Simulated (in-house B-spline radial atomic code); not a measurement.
# Rg²⁺: excited configurations in jj coupling

How much energy does it take to promote electrons of Rg²⁺ to other shells? Each configuration is solved by itself and compared with the reference.

Program: in-house B-spline radial atomic code version 1. Level of theory: Dirac-Hartree-Fock, average of configuration, Fermi nucleus, basis-set limit. These are calculated values, not measurements, unless marked.

### Step 1. What is computed

```
element       : roentgenium (Z = 111)
charge        : +2
electrons     : 109
configuration : 1s2 2s2 2p6 3s2 3p6 3d10 4s2 4p6 4d10 4f14 5s2 5p6 5d10 5f14 6s2 6p6 6d-4 6d+3 7s2
Hamiltonian   : Dirac-Coulomb
nucleus       : Fermi, rms radius 6.052 fm
```

In configurations, a minus sign after the shell means j = l − 1/2 and a plus sign j = l + 1/2; the count of electrons follows.

The configuration is taken from the isoelectronic series, and need not be the lowest at this charge.

Settings, as recorded:

```ini
Z = 111
electrons = 109.0
configuration = 1s2 2s2 2p6 3s2 3p6 3d10 4s2 4p6 4d10 4f14 5s2 5p6 5d10 5f14 6s2 6p6 6d-4 6d+3 7s2
hamiltonian = dirac
method = hf
spin_polarised = False
nucleus = fermi
rms_radius = 6.0522139476378785
mass_number = 282
atomic_mass = 282.169343
speed_of_light = 137.035999084
```

From the earlier run of the reference: total energy -46169.713701 hartree. Levels, eight at most:

```csv
orbital,occupation,energy (eV),<r> (bohr)
6s1/2,2,-169.05,0.9614
6p1/2,2,-128.53,1.032
5f5/2,6,-105.65,0.7221
5f7/2,8,-99.306,0.7367
6p3/2,4,-83.539,1.256
6d3/2,4,-36.217,1.603
6d5/2,3,-32.663,1.711
7s1/2,2,-30.421,2.304
```

### Step 2. Run with 1s2 2s2 2p6 3s2 3p6 3d10 4s2 4p6 4d10 4f14 5s2 5p6 5d10 5f14 6s2 6p-2 6p+3 6d-3 6d+4 7s2 11g-1

Settings, as recorded:

```ini
Z = 111
electrons = 109.0
configuration = 1s2 2s2 2p6 3s2 3p6 3d10 4s2 4p6 4d10 4f14 5s2 5p6 5d10 5f14 6s2 6p-2 6p+3 6d-3 6d+4 7s2 11g-1
hamiltonian = dirac
method = hf
spin_polarised = False
nucleus = fermi
rms_radius = 6.0522139476378785
mass_number = 282
atomic_mass = 282.169343
speed_of_light = 137.035999084
```

Results of the run (chosen fields of its result record, rounded):

```text
{
  "status": "converged",
  "iterations": 10,
  "energy [hartree]": {"total": -46166.614275, "kinetic": 65142.8387353, "nuclear": -127030.307014, "coulomb": 16381.6163694, "exact_exchange": -660.76236542},
  "breit [hartree]": {"gaunt": 85.57328, "retardation": -8.682977, "frequency_dependence": -2.448734},
  "qed [hartree]": {"uehling": -28.96572, "wichmann_kroll": 1.821019},
  "recoil [hartree]": 0.04386183,
  "orbitals [hartree, bohr; first row names the columns]": [
    ["name", "occ", "eps", "<r>"],
    ["1s1/2", 2.0, -6901.8853, 0.0099944],
    ["2s1/2", 2.0, -1405.4447, 0.040983],
    ["2p1/2", 2.0, -1366.4001, 0.031927],
    ["2p3/2", 4.0, -987.67872, 0.045101],
    ["3s1/2", 2.0, -380.37149, 0.10847],
    ["3p1/2", 2.0, -361.74122, 0.10045],
    ["3p3/2", 4.0, -269.75389, 0.12385],
    ["3d3/2", 4.0, -241.0704, 0.10575],
    ["3d5/2", 6.0, -225.25102, 0.11215],
    ["4s1/2", 2.0, -110.95143, 0.23299],
    ["4p1/2", 2.0, -101.89021, 0.2287],
    ["4p3/2", 4.0, -75.54938, 0.27072],
    ["4d3/2", 4.0, -61.500071, 0.26242],
    ["4d5/2", 6.0, -57.178585, 0.2738],
    ["4f5/2", 6.0, -38.749848, 0.25336],
    ["4f7/2", 8.0, -37.499271, 0.25865],
    ["5s1/2", 2.0, -30.216816, 0.46507],
    ["5p1/2", 2.0, -26.143582, 0.47363],
    ["5p3/2", 4.0, -18.733437, 0.55629],
    ["5d3/2", 4.0, -12.733929, 0.59031],
    ["5d5/2", 6.0, -11.647677, 0.61529],
    ["5f5/2", 6.0, -4.4691815, 0.71856],
    ["5f7/2", 8.0, -4.239705, 0.73424],
    ["6s1/2", 2.0, -6.7361181, 0.95527],
    ["6p1/2", 2.0, -5.2422257, 1.0223],
    ["6p3/2", 3.0, -3.6235561, 1.2409],
    ["6d3/2", 3.0, -1.8068532, 1.541],
    ["6d5/2", 4.0, -1.6512673, 1.6411],
    ["7s1/2", 2.0, -1.5056251, 2.1859],
    ["11g7/2", 1.0, -0.037282315, 56.989]
  ],
  "sum_r [bohr^k]": {"-1": 1145.227, "1": 111.2103, "2": 3707.709},
  "energy_minus_base [hartree]": 3.09942598
}
```

Wall time 6.7 s (1 thread, shared host).

energy_minus_base is the energy less that of the reference run.

### Step 3. Run with 1s2 2s2 2p6 3s2 3p6 3d10 4s2 4p6 4d10 4f14 5s2 5p6 5d10 5f14 6s2 6p6 6d-4 6d+3 7s1 11p+1

Settings, as recorded:

```ini
Z = 111
electrons = 109.0
configuration = 1s2 2s2 2p6 3s2 3p6 3d10 4s2 4p6 4d10 4f14 5s2 5p6 5d10 5f14 6s2 6p6 6d-4 6d+3 7s1 11p+1
hamiltonian = dirac
method = hf
spin_polarised = False
nucleus = fermi
rms_radius = 6.0522139476378785
mass_number = 282
atomic_mass = 282.169343
speed_of_light = 137.035999084
```

Main fields:

```text
{
  "status": "converged",
  "iterations": 10,
  "energy [hartree]": {"total": -46168.7098329, "kinetic": 65143.6901419, "nuclear": -127059.051831, "coulomb": 16408.3742447, "exact_exchange": -661.722388851},
  "breit [hartree]": {"gaunt": 85.57942, "retardation": -8.684289, "frequency_dependence": -2.450584},
  "qed [hartree]": {"uehling": -28.96313, "wichmann_kroll": 1.820874},
  "recoil [hartree]": 0.04386131,
  "orbitals [hartree, bohr; first row names the columns]": [
    ["name", "occ", "eps", "<r>"],
    ["1s1/2", 2.0, -6901.6102, 0.0099944],
    ["2s1/2", 2.0, -1405.1762, 0.040983],
    ["2p1/2", 2.0, -1366.1304, 0.031927],
    ["2p3/2", 4.0, -987.41239, 0.045101],
    ["3s1/2", 2.0, -380.11292, 0.10847],
    ["3p1/2", 2.0, -361.48216, 0.10045],
    ["3p3/2", 4.0, -269.49795, 0.12385],
    ["3d3/2", 4.0, -240.81362, 0.10575],
    ["3d5/2", 6.0, -224.99171, 0.11215],
    ["4s1/2", 2.0, -110.69597, 0.233],
    ["4p1/2", 2.0, -101.63558, 0.2287],
    ["4p3/2", 4.0, -75.296685, 0.2707],
    ["4d3/2", 4.0, -61.247278, 0.26241],
    ["4d5/2", 6.0, -56.92149, 0.27381],
    ["4f5/2", 6.0, -38.494801, 0.25337],
    ["4f7/2", 8.0, -37.243091, 0.25866],
    ["5s1/2", 2.0, -29.966715, 0.46507],
    ["5p1/2", 2.0, -25.895667, 0.47359],
    ["5p3/2", 4.0, -18.485712, 0.55577],
    ["5d3/2", 4.0, -12.487508, 0.59001],
    ["5d5/2", 6.0, -11.393381, 0.61594],
    ["5f5/2", 6.0, -4.227541, 0.722],
    ["5f7/2", 8.0, -3.9940732, 0.73655],
    ["6s1/2", 2.0, -6.5504903, 0.96296],
    ["6p1/2", 2.0, -5.0678139, 1.0312],
    ["6p3/2", 4.0, -3.4085105, 1.2487],
    ["6d3/2", 4.0, -1.6594516, 1.5752],
    ["6d5/2", 3.0, -1.524449, 1.6734],
    ["7s1/2", 1.0, -1.4304272, 2.2281],
    ["11p3/2", 1.0, -0.098751233, 22.563]
  ],
  "sum_r [bohr^k]": {"-1": 1145.486, "1": 76.11897, "2": 622.8664},
  "energy_minus_base [hartree]": 1.00386807
}
```

It took 3.9 s on 1 thread, shared host.

### Step 4. Configuration 1s2 2s2 2p6 3s2 3p6 3d10 4s2 4p6 4d10 4f14 5s2 5p6 5d10 5f-6 5f+7 6s2 6p6 6d-2 6d+5 7s2 11d-1

Settings, as recorded:

```ini
Z = 111
electrons = 109.0
configuration = 1s2 2s2 2p6 3s2 3p6 3d10 4s2 4p6 4d10 4f14 5s2 5p6 5d10 5f-6 5f+7 6s2 6p6 6d-2 6d+5 7s2 11d-1
hamiltonian = dirac
method = hf
spin_polarised = False
nucleus = fermi
rms_radius = 6.0522139476378785
mass_number = 282
atomic_mass = 282.169343
speed_of_light = 137.035999084
```

Main fields:

```text
{
  "status": "converged",
  "iterations": 10,
  "energy [hartree]": {"total": -46166.1201448, "kinetic": 65144.17051, "nuclear": -127010.147246, "coulomb": 16360.131495, "exact_exchange": -660.27490351},
  "breit [hartree]": {"gaunt": 85.5913, "retardation": -8.686124, "frequency_dependence": -2.451042},
  "qed [hartree]": {"uehling": -28.96636, "wichmann_kroll": 1.821065},
  "recoil [hartree]": 0.04386626,
  "orbitals [hartree, bohr; first row names the columns]": [
    ["name", "occ", "eps", "<r>"],
    ["1s1/2", 2.0, -6902.0782, 0.0099944],
    ["2s1/2", 2.0, -1405.6719, 0.040983],
    ["2p1/2", 2.0, -1366.615, 0.031927],
    ["2p3/2", 4.0, -987.91301, 0.045101],
    ["3s1/2", 2.0, -380.63465, 0.10847],
    ["3p1/2", 2.0, -362.00284, 0.10045],
    ["3p3/2", 4.0, -270.01606, 0.12384],
    ["3d3/2", 4.0, -241.33323, 0.10575],
    ["3d5/2", 6.0, -225.50689, 0.11215],
    ["4s1/2", 2.0, -111.21034, 0.23297],
    ["4p1/2", 2.0, -102.14544, 0.22868],
    ["4p3/2", 4.0, -75.804445, 0.27067],
    ["4d3/2", 4.0, -61.749024, 0.2624],
    ["4d5/2", 6.0, -57.430307, 0.27374],
    ["4f5/2", 6.0, -39.007261, 0.25329],
    ["4f7/2", 8.0, -37.742093, 0.25886],
    ["5s1/2", 2.0, -30.449729, 0.46457],
    ["5p1/2", 2.0, -26.37091, 0.4732],
    ["5p3/2", 4.0, -18.931148, 0.5545],
    ["5d3/2", 4.0, -12.929656, 0.58873],
    ["5d5/2", 6.0, -11.795943, 0.61325],
    ["5f5/2", 6.0, -4.6308431, 0.71062],
    ["5f7/2", 7.0, -4.3951369, 0.72815],
    ["6s1/2", 2.0, -6.8768, 0.95149],
    ["6p1/2", 2.0, -5.3037996, 1.012],
    ["6p3/2", 4.0, -3.6894354, 1.2315],
    ["6d3/2", 2.0, -1.8189985, 1.518],
    ["6d5/2", 5.0, -1.6869223, 1.6089],
    ["7s1/2", 2.0, -1.4978207, 2.1652],
    ["11d3/2", 1.0, -0.081955338, 26.582]
  ],
  "sum_r [bohr^k]": {"-1": 1145.046, "1": 80.97898, "2": 848.3636},
  "energy_minus_base [hartree]": 3.59355613
}
```

Wall time 4 s (1 thread, shared host).

### Step 5. Configuration 1s2 2s2 2p6 3s2 3p6 3d10 4s2 4p6 4d10 4f14 5s2 5p6 5d10 5f14 6s2 6p6 6d-4 6d+2 7s2 9p+1

Settings, as recorded:

```ini
Z = 111
electrons = 109.0
configuration = 1s2 2s2 2p6 3s2 3p6 3d10 4s2 4p6 4d10 4f14 5s2 5p6 5d10 5f14 6s2 6p6 6d-4 6d+2 7s2 9p+1
hamiltonian = dirac
method = hf
spin_polarised = False
nucleus = fermi
rms_radius = 6.0522139476378785
mass_number = 282
atomic_mass = 282.169343
speed_of_light = 137.035999084
```

Main fields:

```text
{
  "status": "converged",
  "iterations": 10,
  "energy [hartree]": {"total": -46168.7555936, "kinetic": 65145.3649193, "nuclear": -127057.024142, "coulomb": 16404.6940938, "exact_exchange": -661.790465122},
  "breit [hartree]": {"gaunt": 85.58219, "retardation": -8.684441, "frequency_dependence": -2.450478},
  "qed [hartree]": {"uehling": -28.96521, "wichmann_kroll": 1.820993},
  "recoil [hartree]": 0.04386153,
  "orbitals [hartree, bohr; first row names the columns]": [
    ["name", "occ", "eps", "<r>"],
    ["1s1/2", 2.0, -6901.6448, 0.0099944],
    ["2s1/2", 2.0, -1405.2187, 0.040983],
    ["2p1/2", 2.0, -1366.1713, 0.031927],
    ["2p3/2", 4.0, -987.45337, 0.045101],
    ["3s1/2", 2.0, -380.1551, 0.10847],
    ["3p1/2", 2.0, -361.52345, 0.10045],
    ["3p3/2", 4.0, -269.5385, 0.12384],
    ["3d3/2", 4.0, -240.85528, 0.10575],
    ["3d5/2", 6.0, -225.03172, 0.11215],
    ["4s1/2", 2.0, -110.73708, 0.23299],
    ["4p1/2", 2.0, -101.6758, 0.2287],
    ["4p3/2", 4.0, -75.336039, 0.2707],
    ["4d3/2", 4.0, -61.287254, 0.26241],
    ["4d5/2", 6.0, -56.959051, 0.27382],
    ["4f5/2", 6.0, -38.534288, 0.25337],
    ["4f7/2", 8.0, -37.281879, 0.25866],
    ["5s1/2", 2.0, -30.007431, 0.46502],
    ["5p1/2", 2.0, -25.935545, 0.47358],
    ["5p3/2", 4.0, -18.523354, 0.55587],
    ["5d3/2", 4.0, -12.527638, 0.59001],
    ["5d5/2", 6.0, -11.428847, 0.61605],
    ["5f5/2", 6.0, -4.266686, 0.7216],
    ["5f7/2", 8.0, -4.0297661, 0.7353],
    ["6s1/2", 2.0, -6.5913065, 0.95921],
    ["6p1/2", 2.0, -5.1054129, 1.0296],
    ["6p3/2", 4.0, -3.4127386, 1.2453],
    ["6d3/2", 4.0, -1.6763391, 1.5604],
    ["6d5/2", 2.0, -1.5345175, 1.6557],
    ["7s1/2", 2.0, -1.3945903, 2.2096],
    ["9p3/2", 1.0, -0.20327134, 10.909]
  ],
  "sum_r [bohr^k]": {"-1": 1145.468, "1": 64.85263, "2": 189.7995},
  "energy_minus_base [hartree]": 0.958107383
}
```

It took 2 s on 1 thread, shared host.

### Step 6. 1s2 2s2 2p6 3s2 3p6 3d10 4s2 4p6 4d10 4f14 5s2 5p6 5d10 5f-6 5f+7 6s2 6p6 6d-3 6d+4 7s2 8f-1

Settings, as recorded:

```ini
Z = 111
electrons = 109.0
configuration = 1s2 2s2 2p6 3s2 3p6 3d10 4s2 4p6 4d10 4f14 5s2 5p6 5d10 5f-6 5f+7 6s2 6p6 6d-3 6d+4 7s2 8f-1
hamiltonian = dirac
method = hf
spin_polarised = False
nucleus = fermi
rms_radius = 6.0522139476378785
mass_number = 282
atomic_mass = 282.169343
speed_of_light = 137.035999084
```

Main fields:

```text
{
  "status": "converged",
  "iterations": 10,
  "energy [hartree]": {"total": -46166.2942423, "kinetic": 65144.4981386, "nuclear": -127017.34314, "coulomb": 16366.7731159, "exact_exchange": -660.222357003},
  "breit [hartree]": {"gaunt": 85.59268, "retardation": -8.686097, "frequency_dependence": -2.450962},
  "qed [hartree]": {"uehling": -28.96623, "wichmann_kroll": 1.821057},
  "recoil [hartree]": 0.04386593,
  "orbitals [hartree, bohr; first row names the columns]": [
    ["name", "occ", "eps", "<r>"],
    ["1s1/2", 2.0, -6902.0122, 0.0099944],
    ["2s1/2", 2.0, -1405.6065, 0.040983],
    ["2p1/2", 2.0, -1366.5513, 0.031927],
    ["2p3/2", 4.0, -987.84617, 0.045101],
    ["3s1/2", 2.0, -380.57098, 0.10847],
    ["3p1/2", 2.0, -361.9397, 0.10045],
    ["3p3/2", 4.0, -269.95219, 0.12384],
    ["3d3/2", 4.0, -241.27216, 0.10575],
    ["3d5/2", 6.0, -225.44179, 0.11215],
    ["4s1/2", 2.0, -111.14695, 0.23297],
    ["4p1/2", 2.0, -102.08445, 0.22868],
    ["4p3/2", 4.0, -75.740588, 0.27067],
    ["4d3/2", 4.0, -61.689813, 0.26239],
    ["4d5/2", 6.0, -57.364683, 0.27375],
    ["4f5/2", 6.0, -38.945272, 0.25329],
    ["4f7/2", 8.0, -37.678194, 0.25886],
    ["5s1/2", 2.0, -30.386716, 0.46457],
    ["5p1/2", 2.0, -26.314565, 0.47314],
    ["5p3/2", 4.0, -18.865574, 0.55455],
    ["5d3/2", 4.0, -12.874647, 0.58861],
    ["5d5/2", 6.0, -11.727853, 0.61337],
    ["5f5/2", 6.0, -4.5739546, 0.71185],
    ["5f7/2", 7.0, -4.3290412, 0.72757],
    ["6s1/2", 2.0, -6.8177786, 0.95188],
    ["6p1/2", 2.0, -5.2797136, 1.0155],
    ["6p3/2", 4.0, -3.6099814, 1.2311],
    ["6d3/2", 3.0, -1.7725401, 1.5218],
    ["6d5/2", 4.0, -1.6294565, 1.6138],
    ["7s1/2", 2.0, -1.4489464, 2.172],
    ["8f5/2", 1.0, -0.13384807, 14.612]
  ],
  "sum_r [bohr^k]": {"-1": 1145.11, "1": 68.97179, "2": 303.43},
  "energy_minus_base [hartree]": 3.41945865
}
```

It took 2.1 s on 1 thread, shared host.

### Step 7. Run with 1s2 2s2 2p6 3s2 3p6 3d10 4s2 4p6 4d10 4f14 5s2 5p6 5d10 5f14 6s2 6p-1 6p+4 6d-1 6d+6 7s2 8g-1

Settings, as recorded:

```ini
Z = 111
electrons = 109.0
configuration = 1s2 2s2 2p6 3s2 3p6 3d10 4s2 4p6 4d10 4f14 5s2 5p6 5d10 5f14 6s2 6p-1 6p+4 6d-1 6d+6 7s2 8g-1
hamiltonian = dirac
method = hf
spin_polarised = False
nucleus = fermi
rms_radius = 6.0522139476378785
mass_number = 282
atomic_mass = 282.169343
speed_of_light = 137.035999084
```

Main fields:

```text
{
  "status": "converged",
  "iterations": 10,
  "energy [hartree]": {"total": -46164.9407392, "kinetic": 65134.6936692, "nuclear": -127012.151255, "coulomb": 16373.5550786, "exact_exchange": -661.038231739},
  "breit [hartree]": {"gaunt": 85.5538, "retardation": -8.682791, "frequency_dependence": -2.452093},
  "qed [hartree]": {"uehling": -28.96301, "wichmann_kroll": 1.820817},
  "recoil [hartree]": 0.04388501,
  "orbitals [hartree, bohr; first row names the columns]": [
    ["name", "occ", "eps", "<r>"],
    ["1s1/2", 2.0, -6902.0217, 0.0099943],
    ["2s1/2", 2.0, -1405.5483, 0.040982],
    ["2p1/2", 2.0, -1366.4939, 0.031927],
    ["2p3/2", 4.0, -987.78514, 0.0451],
    ["3s1/2", 2.0, -380.46338, 0.10847],
    ["3p1/2", 2.0, -361.82332, 0.10045],
    ["3p3/2", 4.0, -269.84764, 0.12384],
    ["3d3/2", 4.0, -241.1547, 0.10575],
    ["3d5/2", 6.0, -225.34516, 0.11214],
    ["4s1/2", 2.0, -111.04228, 0.23299],
    ["4p1/2", 2.0, -101.96368, 0.22873],
    ["4p3/2", 4.0, -75.64316, 0.27069],
    ["4d3/2", 4.0, -61.577567, 0.26243],
    ["4d5/2", 6.0, -57.273601, 0.27377],
    ["4f5/2", 6.0, -38.834865, 0.25335],
    ["4f7/2", 8.0, -37.589833, 0.25865],
    ["5s1/2", 2.0, -30.307086, 0.465],
    ["5p1/2", 2.0, -26.196313, 0.47428],
    ["5p3/2", 4.0, -18.832178, 0.55524],
    ["5d3/2", 4.0, -12.788346, 0.58935],
    ["5d5/2", 6.0, -11.744242, 0.6143],
    ["5f5/2", 6.0, -4.5203272, 0.71321],
    ["5f7/2", 8.0, -4.3264888, 0.73418],
    ["6s1/2", 2.0, -6.7592914, 0.95506],
    ["6p1/2", 1.0, -5.2591369, 1.0125],
    ["6p3/2", 4.0, -3.686786, 1.2393],
    ["6d3/2", 1.0, -1.7711502, 1.5419],
    ["6d5/2", 6.0, -1.6967667, 1.6127],
    ["7s1/2", 2.0, -1.501051, 2.1676],
    ["8g7/2", 1.0, -0.070489577, 28.557]
  ],
  "sum_r [bohr^k]": {"-1": 1145.064, "1": 82.92886, "2": 980.4558},
  "energy_minus_base [hartree]": 4.7729617
}
```

Run time: 4.3 s. Hardware: 1 thread, shared host.

Radial density 4πr²n(r) and radial functions P(r) = rR(r):

```csv
r (bohr),4πr²n,6p3/2,6d5/2,8g7/2
0.00227,140.9,0.0124,0.0002,0.0000
0.00398,188.5,0.0313,0.0007,0.0000
0.00699,196.5,0.0733,0.0033,0.0000
0.0123,168.3,0.1485,0.0138,0.0000
0.0215,197.0,0.2216,0.0497,0.0000
0.0378,215.5,0.1409,0.1393,0.0000
0.0664,197.7,-0.2014,0.2299,0.0000
0.117,196.1,-0.1731,0.0359,0.0000
0.205,177.1,0.4137,-0.3115,0.0002
0.359,79.24,-0.3469,0.2009,0.0007
0.631,62.09,-0.0928,0.2753,0.0016
1.11,19.98,1.0884,-0.7773,0.0038
1.94,5.755,0.4399,-0.7055,0.0148
3.41,0.3521,0.0272,-0.1383,0.0692
5.99,0.01946,0.0002,-0.0034,0.1377
10.5,0.01739,0.0000,0.0000,-0.1319
18.5,0.02981,0.0000,0.0000,0.1727
32.4,0.06373,0.0000,0.0000,-0.2525
56.9,6.950e-05,0.0000,0.0000,-0.0083
99.9,7.963e-15,0.0000,0.0000,0.0000
```

On the record's full grid the radial density has clear maxima near r = 0.0053, 0.029, 0.088, 0.20, 10, 18, 32 bohr.

X-ray form factor of the spherical density:

```csv
sinθ/λ (1/Å),f (electrons)
0,109.000
0.1,103.990
0.2,94.748
0.3,84.752
0.4,75.942
0.6,62.002
0.8,51.706
1,44.169
1.4,34.302
1.8,27.525
2.5,18.934
4,11.865
6,7.311
```

### Step 8. Energies above the reference

| net move | configuration | energy above the reference (eV) | largest <r> (bohr) |
| --- | --- | --- | --- |
| 6d5/2 → 9p3/2 | 1s2 2s2 2p6 3s2 3p6 3d10 4s2 4p6 4d10 4f14 5s2 5p6 5d10 5f14 6s2 6p6 6d-4 6d+2 7s2 9p+1 | 26.071 | 10.9 |
| 7s → 11p3/2 | 1s2 2s2 2p6 3s2 3p6 3d10 4s2 4p6 4d10 4f14 5s2 5p6 5d10 5f14 6s2 6p6 6d-4 6d+3 7s1 11p+1 | 27.317 | 22.6 |
| 6d3/2, 6p3/2 → 11g7/2, 6d5/2 | 1s2 2s2 2p6 3s2 3p6 3d10 4s2 4p6 4d10 4f14 5s2 5p6 5d10 5f14 6s2 6p-2 6p+3 6d-3 6d+4 7s2 11g-1 | 84.340 | 57.0 |
| 5f7/2, 6d3/2 → 6d5/2, 8f5/2 | 1s2 2s2 2p6 3s2 3p6 3d10 4s2 4p6 4d10 4f14 5s2 5p6 5d10 5f-6 5f+7 6s2 6p6 6d-3 6d+4 7s2 8f-1 | 93.048 | 14.6 |
| 5f7/2, 2×6d3/2 → 11d3/2, 2×6d5/2 | 1s2 2s2 2p6 3s2 3p6 3d10 4s2 4p6 4d10 4f14 5s2 5p6 5d10 5f-6 5f+7 6s2 6p6 6d-2 6d+5 7s2 11d-1 | 97.786 | 26.6 |
| 3×6d3/2, 6p1/2 → 3×6d5/2, 8g7/2 | 1s2 2s2 2p6 3s2 3p6 3d10 4s2 4p6 4d10 4f14 5s2 5p6 5d10 5f14 6s2 6p-1 6p+4 6d-1 6d+6 7s2 8g-1 | 129.88 | 28.6 |

The lowest of them is 6d5/2 → 9p3/2 at 26.071 eV and the highest 3×6d3/2, 6p1/2 → 3×6d5/2, 8g7/2 at 129.88 eV. 4 of them lie more than 2 % above the ionisation threshold that Koopmans' theorem gives (30.421 eV), where such states can decay by emitting an electron. Two partly filled shells share a symmetry and can mix in the average, which may lower the energy, for: 5f7/2, 2×6d3/2 → 11d3/2, 2×6d5/2. These are averages over configurations, without correlation, not spectroscopic levels.
